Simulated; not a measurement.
# CH4OS2Si: the cost of one run

Method: UKS B3LYP-D4/STO-3G.

### Step 1. Starting point

Bond lengths: S1–S2 2.010 Å, S2–Si3 2.120 Å, Si3–C4 1.735 Å, Si3–O5 1.640 Å, C4–O5 1.398 Å, S1–H6 1.389 Å, Si3–H7 1.532 Å, C4–H8 1.079 Å, C4–H9 1.141 Å. Angles (14 of 15 angles, heavy atoms first): S1–S2–Si3 99.1°, S2–Si3–C4 119.3°, S2–Si3–O5 108.4°, C4–Si3–O5 48.8°, Si3–C4–O5 62.0°, Si3–O5–C4 69.1°, S2–S1–H6 100.1°, S2–Si3–H7 116.9°, C4–Si3–H7 123.6°, O5–Si3–H7 107.8°, Si3–C4–H8 119.3°, Si3–C4–H9 119.0°, O5–C4–H8 118.7°, O5–C4–H9 119.5°.

As a file:

```xyz
9

S     0.0255    2.4177    0.7733
S     1.2596    1.5518   -0.5560
Si    0.9360   -0.4789   -0.0419
C    -0.6886   -1.0818    0.0528
O    -0.0333   -1.1529   -1.1803
H    -1.1608    2.4010    0.0506
H     2.1778   -1.3645    0.1012
H    -0.8819   -1.9970    0.5914
H    -1.5458   -0.3417    0.1918
```

### Step 2. Preparing the start

input.yaml

```yaml
crystal:
  periodic: [false, false, false]
  atoms:
    - { symbol: S, position_ang: [0.0255, 2.4177, 0.7733] }
    - { symbol: S, position_ang: [1.2596, 1.5518, -0.556] }
    - { symbol: Si, position_ang: [0.936, -0.4789, -0.0419] }
    - { symbol: C, position_ang: [-0.6886, -1.0818, 0.0528] }
    - { symbol: O, position_ang: [-0.0333, -1.1529, -1.1803] }
    - { symbol: H, position_ang: [-1.1608, 2.401, 0.0506] }
    - { symbol: H, position_ang: [2.1778, -1.3645, 0.1012] }
    - { symbol: H, position_ang: [-0.8819, -1.997, 0.5914] }
    - { symbol: H, position_ang: [-1.5458, -0.3417, 0.1918] }
magnetization:
  spin_polarized: true
basis:
  gaussian: { orbitals: STO-3G }
hamiltonian:
  xc: b3lyp
  dispersion: d4
relax:
  f_tol: 0.02
  max_steps: 40
```

Started as:

```sh
$ dft run input.yaml --threads 1 --pin off --max-ram 2048MiB --backend cpu --events-out ev --progress --plain --runs-dir out
```

Q: Estimate wall time and peak memory on 1 thread of an Arm CPU, shared host.

About 81 s, with a peak of 0.17 GiB.
